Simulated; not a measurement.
# PdS2: the cost of one run

Computed with an electronic-structure code (reference: DFT, PBEsol, plane waves, PAW, unless a step's input says otherwise).

1 further run of the same task is left out (it didn't finish).

### Step 1. The system as given

The structure is trigonal, space group R3m (No. 160). The conventional cell has a = 3.445 Å, b = 3.445 Å, c = 14.678 Å, α = 90.00°, β = 90.00°, γ = 120.00°. Pd (site symmetry 3m) has 6 S at 2.44 to 2.48 Å as nearest neighbours. S (site symmetry 3m) has 3 Pd at 2.48 Å as nearest neighbours. S (site symmetry 3m) has 3 Pd at 2.44 Å as nearest neighbours.

As a file:

```xyz
3
Lattice="1.7224 0.9944 4.8927 -1.7224 0.9944 4.8927 0.0000 -1.9888 4.8927" Properties=species:S:1:pos:R:3 pbc="T T T"
Pd    0.0000    0.0000   -0.0273
S     0.0000    0.0000    6.3524
S     0.0000    0.0000    3.4603
```

### Step 2. Reference

Contents of input.yaml:

```yaml
crystal:
  lattice:
    - [1.7223704982, 0.9944110708, 4.8926904123]
    - [-1.7223704982, 0.9944110708, 4.8926904123]
    - [0.0, -1.9888221416, 4.8926904123]
  atoms:
    - { symbol: Pd, position: [-0.0018610676, -0.0018610676, -0.0018610676] }
    - { symbol: S, position: [0.4327826042, 0.4327826042, 0.4327826042] }
    - { symbol: S, position: [0.2357451299, 0.2357451299, 0.2357451299] }
kpoints:
  mp_grid: { grid: [6, 6, 6] }
hamiltonian:
  xc: pbesol
scf:
  occupations: { method: fermi_dirac, width: 0.02 }
  n_extra_bands: 4
output:
  forces: true
  stress: true
  eigenvalues: true
```

Command:

```console
$ dft run input.yaml --threads 4 --pin off --max-ram 3686MiB --backend cpu --events-out ev --progress --plain --runs-dir out
```

What time and memory should one allow on 4 threads of Arm Neoverse N1, shared host?

About 1.3 s, with a peak of 0.33 GiB.
